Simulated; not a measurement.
# InRu3: a trial structure relaxed

Where does InRu3 go from the start given, BiF3 (D0_3) type (Fm-3m, No. 225)?

Program: an electronic-structure code. Level of theory: DFT r2SCAN, scalar-relativistic, plane waves, PAW. These are calculated values, not measurements.

## (1) The system as given

The structure is cubic, space group Fm-3m (No. 225). Conventional cell: a = 6.607 Å, b = 6.607 Å, c = 6.607 Å, α = 90.00°, β = 90.00°, γ = 90.00°. Around In (site symmetry m-3m) lie 8 Ru at 2.86 Å. Ru (site symmetry m-3m) has 8 Ru at 2.86 Å as nearest neighbours. Around Ru (site symmetry -43m) lie 4 In at 2.86 Å and 4 Ru at 2.86 Å.

Coordinates:

```cif
data_structure
_symmetry_space_group_name_H-M 'Fm-3m'
_symmetry_Int_Tables_number 225
_cell_length_a 6.6073
_cell_length_b 6.6073
_cell_length_c 6.6073
_cell_angle_alpha 90.000
_cell_angle_beta 90.000
_cell_angle_gamma 90.000
_cell_volume 288.45
loop_
_atom_site_label
_atom_site_type_symbol
_atom_site_symmetry_multiplicity
_atom_site_Wyckoff_symbol
_atom_site_fract_x
_atom_site_fract_y
_atom_site_fract_z
_atom_site_occupancy
In1 In 4 a 0.00000 0.00000 0.00000 1
Ru1 Ru 4 b 0.50000 0.00000 0.00000 1
Ru2 Ru 8 c 0.25000 0.75000 0.75000 1
```

## (2) A first look at the start

Contents of input.yaml:

```yaml
crystal:
  lattice:
    - [0.0, 3.3036454853, 3.3036454853]
    - [3.3036454853, 0.0, 3.3036454853]
    - [3.3036454853, 3.3036454853, 0.0]
  atoms:
    - { symbol: In, position: [0.0, 0.0, 0.0] }
    - { symbol: Ru, position: [0.5, 0.5, 0.5] }
    - { symbol: Ru, position: [0.25, 0.25, 0.25] }
    - { symbol: Ru, position: [0.75, 0.75, 0.75] }
basis:
  ecutwfc: 500
kpoints:
  mp_grid: { grid: [6, 6, 6] }
hamiltonian:
  xc: r2scan
scf:
  occupations: { method: gaussian, width: 0.1 }
  lower_state_search: "off"
output:
  forces: true
  stress: true
  eigenvalues: true
```

Run with:

```sh
> dft run input.yaml --threads 1 --pin off --max-ram 2560MiB --backend cpu --events-out ev --progress --plain --runs-dir out
```

The program printed, cut to the lines that bear on the results:

```text
Warning: RAYON_NUM_THREADS=1 ignored (pool sized by the plan → 1); use --threads N
[...]
Pseudopotentials: kind: paw
Pseudopotential: In, paw, valence charge 13, recommended cutoff 500 eV (meta_gga), In.paw
Pseudopotential: Ru, paw, valence charge 16, recommended cutoff 500 eV (meta_gga), Ru.paw
Functional definition: r2SCAN
[...]
Crystal: 4 atoms, lattice volume = 72.112 Å³
Basis set: ecut = 500 eV, 1837 PW (Γ), exchange–correlation on 144×144×144 points (64 copies of the dense FFT grid, shifted against one another)
Bands: 37, of which v1, the nominal top of the filled ones, is band 31 counted from 1 (30 counted from 0)
Symmetry: 48 space group operations
[...]
SCF converged after 8 iterations
Free energy (F): -23281.284568 eV
[...]
E sigma→0 (E₀):  -23281.265648 eV
Entropy (-TS):   -0.037841 eV (-9.460 meV/atom)
Fermi energy:    16.081986 eV
[...]
--- Forces (eV/Å), atoms counted from 1 ---
  atom   1  In    -0.00000000     0.00000000     0.00000000
  atom   2  Ru     0.00000000    -0.00000000    -0.00000000
  atom   3  Ru     0.00000000     0.00000000     0.00000000
  atom   4  Ru     0.00000000     0.00000000     0.00000000
[...]
--- Stress (GPa, compression-positive) ---
      -26.864215       0.000000      -0.000000
        0.000000     -26.864215       0.000000
       -0.000000      -0.000000     -26.864215
  P = ⅓ Tr σ = -26.8642 GPa (-268.642 kbar)
--- Band table (eV; the first three rows and the last of 16) ---
[...]
```

Run time: 6.3 s. Hardware: 1 thread of Arm Neoverse V2, shared host; peak memory 0.56 GiB.

The probe gives pressure -26.9 GPa, largest force 0.00 eV/Å, gap on this mesh none (metal). With stress or forces this large, a rough relaxation on a coarse mesh goes ahead of the careful one.

## (3) Rough relaxation on the coarse mesh

Edit input.yaml of step 2 so:

```diff
@@ -13,3 +13,3 @@
 kpoints:
-  mp_grid: { grid: [6, 6, 6] }
+  mp_grid: { grid: [4, 4, 4] }
 hamiltonian:
@@ -23 +23,6 @@
   eigenvalues: true
+relax:
+  adjacent_minimum: "off"
+  f_tol: 0.04
+  max_steps: 70
+  cell: { stress_tol: 0.4 }
```

Run with:

```sh
> dft run input.yaml --threads 1 --pin off --max-ram 2560MiB --backend cpu --events-out ev --progress --plain --runs-dir out
```

The program printed:

```text
Warning: RAYON_NUM_THREADS=1 ignored (pool sized by the plan → 1); use --threads N
Engine: dft, aarch64-unknown-linux-gnu
[... 4 set-up lines as earlier in the session ...]
  parameter k0 = 0.174
  parameter k1 = 0.065
  parameter a1 = 4.9479
  exchange = r2scan_x(k0 = k0, k1 = k1, a1 = a1)
  correlation = r2scan_c
Crystal: 4 atoms, lattice volume = 72.112 Å³
Basis set: ecut = 500 eV, 1837 PW (Γ), exchange–correlation on 144×144×144 points (64 copies of the dense FFT grid, shifted against one another)
Bands: 37, of which v1, the nominal top of the filled ones, is band 31 counted from 1 (30 counted from 0)
[... 1 set-up line as earlier in the session ...]
Space group: Fm-3m (ITA 225), of the structure as read, at distance tolerance 4.2e-5 Å
k-points: 8 of 64
Non-local potential: In, projectors of the file, l = 0: 2, l = 1: 2, l = 2: 2, l = 3: 2
Non-local potential: Ru, projectors of the file, l = 0: 3, l = 1: 2, l = 2: 2, l = 3: 1
PAW form: soft (Blöchl's): semilocal exchange-correlation on the pseudo side does not see the compensation charge
PAW frozen core: In, regenerated for the run's functional (the file was generated under x = pbe(κ = 0.804, μ = 0.2195149727645171), c = pbe(β = 0.06672455060314922))
PAW frozen core: Ru, regenerated for the run's functional (the file was generated under x = pbe(κ = 0.804, μ = 0.2195149727645171), c = pbe(β = 0.06672455060314922))
PAW one-centre angular grid: In, 590 points (default); XC on 289 of its mesh's 2783 points in the sphere
PAW one-centre angular grid: Ru, 590 points (default); XC on 160 Gauss nodes
Initial density: superposition of atomic densities (neutral atoms: chi_scale 0, normalization atom), corrected by the library's trained network
Initial wavefunctions: pseudopotential atomic-orbital guess
Functional: x = r2scan, c = r2scan; τ floored in thin density (d = 2e-4 eV/Å³)
SCF iter   1: F=-23281.118048 eV  HF=-23281.187421 eV  |F-HF|=6.94e-2  |Δ(HF+E_count)|=         —  Δρ=1.71e-2  dr2=1.34e-1  dr2_τ=5.61e-2  ethr=1.77e-3  ⟨swp⟩=5.9  Hψ=1005  notcnv=0
preconditioner: auto → Kerker (q_TF=auto, 2.653 Å⁻¹)  [metal: Δε(μ)=0.033 eV  Ē_g=7.933 eV  σ=0.100 eV  W_gap=0.18  n_scr=14 (ndim 8)  ℏωp=26.6 eV  f_vac=0.000  D(μ)=7.94/eV (n_scr^D=112)]
SCF iter   2: F=-23281.109417 eV  HF=-23281.208832 eV  |F-HF|=9.94e-2  |Δ(HF+E_count)|=   2.14e-2  Δρ=1.21e-2  dr2=1.23e-1  dr2_τ=1.53e-2  ethr=2.20e-4  ⟨swp⟩=2.6  Hψ=621  notcnv=0  defer=1
SCF iter   3: F=-23281.185250 eV  HF=-23281.204994 eV  |F-HF|=1.97e-2  |Δ(HF+E_count)|=   3.84e-3  Δρ=7.57e-3  dr2=2.95e-2  dr2_τ=3.71e-3  ethr=2.02e-4  ⟨swp⟩=1.4  Hψ=332  notcnv=0  defer=1
SCF iter   4: F=-23281.203134 eV  HF=-23281.205266 eV  |F-HF|=2.13e-3  |Δ(HF+E_count)|=   2.72e-4  Δρ=3.65e-3  dr2=4.85e-3  dr2_τ=9.86e-5  ethr=4.84e-5  ⟨swp⟩=1.0  Hψ=327  notcnv=0  defer=1
SCF iter   5: F=-23281.205863 eV  HF=-23281.205940 eV  |F-HF|=7.70e-5  |Δ(HF+E_count)|=   6.74e-4  Δρ=8.17e-4  dr2=2.62e-4  dr2_τ=4.49e-6  ethr=7.95e-6  ⟨swp⟩=1.1  Hψ=341  notcnv=0  defer=1
SCF iter   6: F=-23281.206019 eV  HF=-23281.206017 eV  |F-HF|=2.78e-6  |Δ(HF+E_count)|=   7.65e-5  Δρ=1.13e-4  dr2=4.16e-6  dr2_τ=2.68e-7  ethr=4.30e-7  ⟨swp⟩=2.4  Hψ=518  notcnv=0  defer=1
SCF iter   7: F=-23281.206024 eV  HF=-23281.206026 eV  |F-HF|=2.37e-6  |Δ(HF+E_count)|=   9.43e-6  Δρ=4.44e-5  dr2=2.76e-6  dr2_τ=1.35e-7  ethr=6.82e-9  ⟨swp⟩=2.0  Hψ=499  notcnv=0  defer=1
SCF iter   8: F=-23281.206026 eV  HF=-23281.206026 eV  |F-HF|=1.72e-8  |Δ(HF+E_count)|=   1.04e-7  Δρ=7.30e-6  dr2=4.05e-8  dr2_τ=3.80e-9  ethr=1.64e-10  ⟨swp⟩=4.6  Hψ=1202  notcnv=0
SCF 1 converged in 8 iterations: F = -23281.206026 eV  dr2 = 4.05e-8
relax step   1: F+E_penalty+E_count = -23281.20602602 eV  Δ(F+E_penalty+E_count) = +0.000e0 eV  max|allowed force component| = 1.301e-18 eV/Å  Δτ_max = 0.0000 Å  P = -26.601 GPa  Ω = 72.112 Å³  (8 SCF iters, dr2 threshold 1.00e-7 eV, accepted)
Crystal: 4 atoms, lattice volume = 62.072 Å³
Basis set: ecut = 500 eV, 1591 PW (Γ), exchange–correlation on 144×144×144 points (64 copies of the dense FFT grid, shifted against one another)
Initial density: handed on by an earlier stage of this run
Initial wavefunctions: those handed on with the density
iter 1 solved again at ethr=3.07e-4 eV; its pass at ethr=3.10e-3 eV (dr2=1.88e-1 eV) is discarded
SCF iter   1: F=-23282.171631 eV  HF=-23280.930741 eV  |F-HF|=1.24e0  |Δ(HF+E_count)|=         —  Δρ=1.50e-2  dr2=1.86e-1  dr2_τ=1.48e0  ethr=3.07e-4  ⟨swp⟩=1.0  Hψ=1630  notcnv=0
preconditioner: auto → Kerker (q_TF=auto, 2.720 Å⁻¹)  [metal: Δε(μ)=0.054 eV  Ē_g=8.858 eV  σ=0.100 eV  W_gap=0.29  n_scr=14 (ndim 8)  ℏωp=28.7 eV  f_vac=0.000  D(μ)=7.49/eV (n_scr^D=112)]
SCF iter   2: F=-23282.315870 eV  HF=-23282.310372 eV  |F-HF|=5.50e-3  |Δ(HF+E_count)|=    1.38e0  Δρ=5.05e-3  dr2=1.07e-2  dr2_τ=3.87e-3  ethr=3.05e-4  ⟨swp⟩=2.5  Hψ=626  notcnv=0
SCF iter   3: F=-23282.317144 eV  HF=-23282.317757 eV  |F-HF|=6.14e-4  |Δ(HF+E_count)|=   7.39e-3  Δρ=3.06e-3  dr2=4.88e-3  dr2_τ=6.44e-4  ethr=1.75e-5  ⟨swp⟩=2.5  Hψ=530  notcnv=0
SCF iter   4: F=-23282.316542 eV  HF=-23282.319520 eV  |F-HF|=2.98e-3  |Δ(HF+E_count)|=   1.76e-3  Δρ=2.25e-3  dr2=4.25e-3  dr2_τ=5.35e-4  ethr=8.01e-6  ⟨swp⟩=2.0  Hψ=390  notcnv=0  defer=1
SCF iter   5: F=-23282.319654 eV  HF=-23282.319627 eV  |F-HF|=2.67e-5  |Δ(HF+E_count)|=   1.07e-4  Δρ=2.92e-4  dr2=3.25e-5  dr2_τ=6.10e-6  ethr=6.97e-6  ⟨swp⟩=1.4  Hψ=352  notcnv=0  defer=1
SCF iter   6: F=-23282.319663 eV  HF=-23282.319661 eV  |F-HF|=2.32e-6  |Δ(HF+E_count)|=   3.37e-5  Δρ=1.11e-4  dr2=6.02e-6  dr2_τ=3.54e-7  ethr=5.32e-8  ⟨swp⟩=2.0  Hψ=541  notcnv=0
SCF iter   7: F=-23282.319665 eV  HF=-23282.319665 eV  |F-HF|=1.22e-7  |Δ(HF+E_count)|=   4.50e-6  Δρ=2.38e-5  dr2=1.40e-7  dr2_τ=6.39e-8  ethr=6.56e-10  ⟨swp⟩=6.0  Hψ=1371  notcnv=0
SCF 2 converged in 7 iterations: F = -23282.319665 eV  dr2 = 1.40e-7
relax step   2: F+E_penalty+E_count = -23282.31966524 eV  Δ(F+E_penalty+E_count) = -1.114e0 eV  max|allowed force component| = 4.481e-18 eV/Å  Δτ_max = 0.0000 Å  P = -5.160 GPa  Ω = 62.072 Å³  energy of the carried Pulay correction = +6.215e-3 eV  (7 SCF iters, dr2 threshold 4.00e-7 eV, accepted)
Crystal: 4 atoms, lattice volume = 60.062 Å³
Basis set: ecut = 500 eV, 1471 PW (Γ), exchange–correlation on 144×144×144 points (64 copies of the dense FFT grid, shifted against one another)
iter 1 solved again at ethr=1.75e-5 eV; its pass at ethr=3.10e-3 eV (dr2=1.07e-2 eV) is discarded
SCF iter   1: F=-23282.330218 eV  HF=-23282.235746 eV  |F-HF|=9.45e-2  |Δ(HF+E_count)|=         —  Δρ=3.76e-3  dr2=1.07e-2  dr2_τ=7.81e-2  ethr=1.75e-5  ⟨swp⟩=2.0  Hψ=1384  notcnv=0
preconditioner: auto → Kerker (q_TF=auto, 2.735 Å⁻¹)  [metal: Δε(μ)=0.023 eV  Ē_g=8.980 eV  σ=0.100 eV  W_gap=0.13  n_scr=14 (ndim 8)  ℏωp=29.1 eV  f_vac=0.000  D(μ)=7.04/eV (n_scr^D=112)]
SCF iter   2: F=-23282.340152 eV  HF=-23282.339688 eV  |F-HF|=4.64e-4  |Δ(HF+E_count)|=   1.04e-1  Δρ=1.17e-3  dr2=3.04e-4  dr2_τ=3.81e-4  ethr=1.75e-5  ⟨swp⟩=2.0  Hψ=588  notcnv=0
SCF iter   3: F=-23282.340207 eV  HF=-23282.340058 eV  |F-HF|=1.49e-4  |Δ(HF+E_count)|=   3.71e-4  Δρ=7.21e-4  dr2=1.19e-4  dr2_τ=2.30e-5  ethr=4.98e-7  ⟨swp⟩=2.5  Hψ=538  notcnv=0
SCF iter   4: F=-23282.340164 eV  HF=-23282.340233 eV  |F-HF|=6.88e-5  |Δ(HF+E_count)|=   1.75e-4  Δρ=2.96e-4  dr2=8.44e-5  dr2_τ=8.99e-6  ethr=1.95e-7  ⟨swp⟩=2.0  Hψ=514  notcnv=0
SCF iter   5: F=-23282.340225 eV  HF=-23282.340225 eV  |F-HF|=7.81e-7  |Δ(HF+E_count)|=   7.44e-6  Δρ=1.10e-4  dr2=6.81e-6  dr2_τ=4.98e-7  ethr=1.38e-7  ⟨swp⟩=1.1  Hψ=297  notcnv=0
SCF iter   6: F=-23282.340227 eV  HF=-23282.340227 eV  |F-HF|=3.35e-8  |Δ(HF+E_count)|=   1.73e-6  Δρ=1.74e-5  dr2=1.44e-7  dr2_τ=2.59e-8  ethr=6.56e-10  ⟨swp⟩=3.2  Hψ=1333  notcnv=0
SCF 3 converged in 6 iterations: F = -23282.340227 eV  dr2 = 1.44e-7
relax step   3: F+E_penalty+E_count = -23282.34022710 eV  Δ(F+E_penalty+E_count) = -2.056e-2 eV  max|allowed force component| = 4.048e-18 eV/Å  Δτ_max = 0.0000 Å  P = +2.341 GPa  Ω = 60.062 Å³  energy of the carried Pulay correction = +7.573e-3 eV  (6 SCF iters, dr2 threshold 4.00e-7 eV, accepted)
Crystal: 4 atoms, lattice volume = 60.675 Å³
iter 1 solved again at ethr=1.95e-6 eV; its pass at ethr=3.10e-3 eV (dr2=1.19e-3 eV) is discarded
SCF iter   1: F=-23282.342868 eV  HF=-23282.333292 eV  |F-HF|=9.58e-3  |Δ(HF+E_count)|=         —  Δρ=1.26e-3  dr2=1.22e-3  dr2_τ=7.56e-3  ethr=1.95e-6  ⟨swp⟩=2.0  Hψ=1360  notcnv=0
preconditioner: auto → Kerker (q_TF=auto, 2.731 Å⁻¹)  [metal: Δε(μ)=0.019 eV  Ē_g=8.875 eV  σ=0.100 eV  W_gap=0.11  n_scr=14 (ndim 8)  ℏωp=29.0 eV  f_vac=0.000  D(μ)=7.13/eV (n_scr^D=112)]
SCF iter   2: F=-23282.344015 eV  HF=-23282.343984 eV  |F-HF|=3.10e-5  |Δ(HF+E_count)|=   1.07e-2  Δρ=4.18e-4  dr2=4.63e-5  dr2_τ=5.15e-5  ethr=1.95e-6  ⟨swp⟩=2.0  Hψ=568  notcnv=0
SCF iter   3: F=-23282.344038 eV  HF=-23282.344024 eV  |F-HF|=1.44e-5  |Δ(HF+E_count)|=   3.99e-5  Δρ=2.46e-4  dr2=1.35e-5  dr2_τ=3.21e-6  ethr=7.60e-8  ⟨swp⟩=2.5  Hψ=524  notcnv=0
SCF iter   4: F=-23282.344040 eV  HF=-23282.344042 eV  |F-HF|=1.81e-6  |Δ(HF+E_count)|=   1.77e-5  Δρ=6.60e-5  dr2=3.18e-6  dr2_τ=2.15e-7  ethr=2.21e-8  ⟨swp⟩=2.0  Hψ=512  notcnv=0
SCF iter   5: F=-23282.344039 eV  HF=-23282.344042 eV  |F-HF|=2.61e-6  |Δ(HF+E_count)|=   1.88e-7  Δρ=5.78e-5  dr2=3.09e-6  dr2_τ=2.61e-7  ethr=5.20e-9  ⟨swp⟩=2.1  Hψ=538  notcnv=0
SCF iter   6: F=-23282.344041 eV  HF=-23282.344041 eV  |F-HF|=9.27e-8  |Δ(HF+E_count)|=   3.61e-7  Δρ=1.49e-5  dr2=1.37e-7  dr2_τ=8.72e-9  ethr=6.56e-10  ⟨swp⟩=3.8  Hψ=1065  notcnv=0
SCF 4 converged in 6 iterations: F = -23282.344041 eV  dr2 = 1.37e-7
relax step   4: F+E_penalty+E_count = -23282.34404129 eV  Δ(F+E_penalty+E_count) = -3.814e-3 eV  max|allowed force component| = 5.349e-18 eV/Å  Δτ_max = 0.0000 Å  P = -0.104 GPa  Ω = 60.675 Å³  energy of the carried Pulay correction = +7.155e-3 eV  (6 SCF iters, dr2 threshold 4.00e-7 eV, accepted)
Initial wavefunctions: pseudopotential atomic-orbital guess (no wavefunctions were taken with the density)
iter 1 solved again at ethr=1.02e-7 eV; its pass at ethr=3.10e-3 eV (dr2=6.23e-5 eV) is discarded
SCF iter   1: F=-23282.339813 eV  HF=-23282.339793 eV  |F-HF|=2.00e-5  |Δ(HF+E_count)|=         —  Δρ=4.32e-4  dr2=1.50e-5  dr2_τ=1.67e-4  ethr=1.02e-7  ⟨swp⟩=3.0  Hψ=1938  notcnv=0
preconditioner: auto → Kerker (q_TF=auto, 2.731 Å⁻¹)  [metal: Δε(μ)=0.018 eV  Ē_g=8.884 eV  σ=0.100 eV  W_gap=0.10  n_scr=14 (ndim 8)  ℏωp=29.0 eV  f_vac=0.000  D(μ)=7.12/eV (n_scr^D=112)]
SCF iter   2: F=-23282.339817 eV  HF=-23282.339811 eV  |F-HF|=6.07e-6  |Δ(HF+E_count)|=   1.82e-5  Δρ=2.28e-4  dr2=3.84e-6  dr2_τ=3.88e-6  ethr=2.46e-8  ⟨swp⟩=2.0  Hψ=570  notcnv=0
SCF iter   3: F=-23282.339811 eV  HF=-23282.339812 eV  |F-HF|=4.10e-7  |Δ(HF+E_count)|=   7.42e-7  Δρ=3.57e-5  dr2=6.58e-7  dr2_τ=1.45e-7  ethr=6.29e-9  ⟨swp⟩=2.4  Hψ=459  notcnv=0
SCF iter   4: F=-23282.339812 eV  HF=-23282.339812 eV  |F-HF|=3.81e-7  |Δ(HF+E_count)|=   1.06e-7  Δρ=2.14e-5  dr2=4.47e-7  dr2_τ=6.05e-8  ethr=1.08e-9  ⟨swp⟩=2.1  Hψ=388  notcnv=0
SCF iter   5: F=-23282.339812 eV  HF=-23282.339812 eV  |F-HF|=3.39e-8  |Δ(HF+E_count)|=   1.90e-8  Δρ=7.06e-6  dr2=4.39e-8  dr2_τ=6.68e-10  ethr=7.33e-10  ⟨swp⟩=1.0  Hψ=296  notcnv=0
SCF iter   6: F=-23282.339812 eV  HF=-23282.339812 eV  |F-HF|=4.22e-10  |Δ(HF+E_count)|=   1.03e-9  Δρ=1.16e-6  dr2=9.52e-10  dr2_τ=3.51e-11  ethr=4.20e-12  ⟨swp⟩=3.6  Hψ=1146  notcnv=0
SCF 5 converged in 6 iterations: F = -23282.339812 eV  dr2 = 9.52e-10
relax step   5: F+E_penalty+E_count = -23282.33981200 eV  Δ(F+E_penalty+E_count) = +4.229e-3 eV  max|allowed force component| = 4.192e-18 eV/Å  Δτ_max = 0.0000 Å  P = -0.183 GPa  Ω = 60.675 Å³  stress off target by 1.83e-1 GPa  SCF on the basis re-selected at this cell (its energy is not comparable with the rows above)  (6 SCF iters)
basis re-selected at this cell: Δ(F+E_penalty+E_count) = +4.229e-3 eV, ΔP = -0.079 GPa vs the last step (what re-selecting the basis moved, of the pressure what is left beyond the Pulay correction that the steps carried, after the strain that the cell walked since its last selection, with what the two solves' SCF thresholds leave and, on support functions, any second-order correction that the steps lacked; it is no measure of the basis error at this ecutwfc). This SCF's stress stands 1.83e-1 GPa from its target on what of the cell is left free (relax.cell.stress_tol is 4.00e-1 GPa) and its largest allowed force component is 4.19e-18 eV/Å (relax.f_tol is 4.00e-2 eV/Å): within both
SCF converged after 6 iterations
Free energy (F): -23282.339812 eV
Harris-Foulkes:  -23282.339812 eV  (|F-HF|=4.22e-10)
Internal energy: -23282.304208 eV  (E = F + TS)
E sigma→0 (E₀):  -23282.322010 eV
Entropy (-TS):   -0.035604 eV (-8.901 meV/atom)
Fermi energy:    20.081115 eV
--- Per-component energies (eV) ---
  E_band       = -246.112797
  E_kinetic    = 1788.597014
  E_local      = -4912.272513  (includes V_loc(G=0)·N_el)
  E_nonlocal   = 1402.263616
  E_hartree    = 1659.928317
  E_xc         = -753.095791
  E_vxc        = -906.231488  (∫ρ·V_xc dr)
  E_paw        = -14623.873505  (= ΣΔE_a)
  E_vpaw       = -1001.935398  (= ΣTr[D̂ρ^β])
  E_aug_tail   = 0.000301  (compensation charges beyond the density's cutoff)
  E_vtau       = 63.609348  (kinetic-family band-sum trace: ∫τ·v_τ [+ j·A + Jᵃ·Aᵃ] dr)
  E_ewald      = -7843.884327
  E_core_change = 0.032679  (= ΣΔE_core)
  E_smearing   = -0.035604  (= −TS)
  E_closure    = 0.000000  (closes the sum)
  Σ components = -23282.339812   (vs F -23282.339812, Δ=0.00e0)
--- Forces (eV/Å), atoms counted from 1 ---
  atom   1  In    -0.00000000     0.00000000     0.00000000
  atom   2  Ru     0.00000000    -0.00000000    -0.00000000
  atom   3  Ru     0.00000000    -0.00000000     0.00000000
  atom   4  Ru    -0.00000000     0.00000000    -0.00000000
  max |Σ_I F_I| component: 5.78e-19 eV/Å
--- Stress (GPa, compression-positive) ---
       -0.182848      -0.000000      -0.000000
       -0.000000      -0.182848       0.000000
       -0.000000       0.000000      -0.182848
  P = ⅓ Tr σ = -0.1828 GPa (-1.828 kbar)
--- Band table (eV; the first three rows and the last of 8) ---
  k-point 0: bands = ["-54.8597", "-54.6129", "-54.6093", "-24.1622", "-24.1622", "-24.1622", "-23.9335", "-23.9335", "-23.9335", "-23.6967", "-23.6967", "-23.6967", "5.3348", "5.3348", "5.3348", "5.3672", "5.3672", "10.4767", "15.5461", "15.5461", "15.7750", "15.7750", "15.7750", "17.1009", "17.1009", "17.1009", "20.2090", "20.2090", "20.2659", "20.2659", "20.2659", "20.6917", "20.6917", "25.0769", "26.7354", "26.7354", "26.7354"]
  k-point 1: bands = ["-54.8485", "-54.6182", "-54.6153", "-24.1931", "-24.1931", "-24.1802", "-23.9021", "-23.9021", "-23.8583", "-23.7568", "-23.6971", "-23.6971", "5.3149", "5.3342", "5.3342", "5.3946", "5.3946", "11.3389", "15.3523", "15.3523", "15.3603", "16.4182", "16.4182", "17.0427", "17.1762", "17.1762", "18.8301", "19.3403", "19.3403", "20.1124", "20.1124", "20.7050", "20.7050", "23.8682", "25.7487", "26.8335", "26.8335"]
  k-point 2: bands = ["-54.8364", "-54.6273", "-54.6186", "-24.2181", "-24.2181", "-24.1655", "-23.8775", "-23.8771", "-23.8771", "-23.7548", "-23.6969", "-23.6969", "5.2982", "5.3335", "5.3335", "5.4213", "5.4213", "12.8676", "14.3545", "15.5680", "15.5680", "16.3924", "16.3966", "16.3966", "17.7323", "17.7323", "18.4891", "18.4891", "18.9278", "20.0639", "20.0639", "20.3878", "20.3878", "21.0263", "25.9875", "26.9579", "26.9579"]
  k-point 7: bands = ["-54.8281", "-54.6271", "-54.6271", "-24.2880", "-24.1794", "-24.1794", "-23.9509", "-23.8034", "-23.8032", "-23.7373", "-23.7373", "-23.7024", "5.3012", "5.3012", "5.3415", "5.3895", "5.4362", "12.9436", "15.0604", "15.0604", "16.1267", "16.6749", "16.8799", "17.2299", "17.2299", "17.8505", "17.8505", "19.1349", "19.1538", "19.6699", "20.2325", "20.2500", "20.2500", "21.2956", "21.5139", "21.5139", "28.8446"]
--- Relaxed structure (4 steps of the walk, 4 accepted, 1 SCFs on fresh bases) ---
  F+E_penalty+E_count = -23282.33981200 eV   max|allowed force component| = 4.192e-18 eV/Å   (the final SCF, on the basis selected at the relaxed cell)
  cell:  # Å, volume = 60.6751 Å³
    - [-9.808591163324009e-34, 3.1188437290911075, 3.1188437290911075]
    - [3.1188437290911075, -9.872283313735204e-34, 3.1188437290911075]
    - [3.1188437290911075, 3.1188437290911075, 7.006136545231436e-35]
  atoms:
    - { symbol: In, position: [7.492386437854138e-34, -3.8502401396037698e-34, -6.47017066065925e-34] }
    - { symbol: Ru, position: [0.5, 0.5, 0.5] }
    - { symbol: Ru, position: [0.25, 0.25, 0.25] }
    - { symbol: Ru, position: [0.75, 0.75, 0.75] }
```

Run time: 19 s. Hardware: 1 thread of Arm Neoverse V2, shared host; peak memory 0.53 GiB.

Step by step:

```csv
step,E - E(step 1) (eV/cell),largest force component (eV/Å),pressure (GPa),volume (Å³)
1,0.0000,0.0000,-26.60,72.11
2,-1.1136,0.0000,-5.16,62.07
3,-1.1342,0.0000,2.34,60.06
4,-1.1380,0.0000,-0.10,60.68
5,-1.1338,0.0000,-0.18,60.68
```

Step 1 is the start. Step 5 repeats the geometry before it on a plane-wave basis chosen anew for that cell, so its energy need not be comparable with the rows above.

Lengths and angles in the start's conventional setting:

|  | before | after | change |
| --- | --- | --- | --- |
| a (Å) | 6.607 | 6.238 | -5.6 % |
| b (Å) | 6.607 | 6.238 | -5.6 % |
| c (Å) | 6.607 | 6.238 | -5.6 % |
| volume (Å³/atom) | 18.03 | 15.17 | -15.9 % |
| shortest distance (Å) | 2.861 | 2.701 | -5.6 % |
| space group (0.01 Å) | Fm-3m | Fm-3m | same |

Forces and stress were held to the start's 48 operations: a distortion of lower symmetry was not tested.

[end of part 1 of 3]
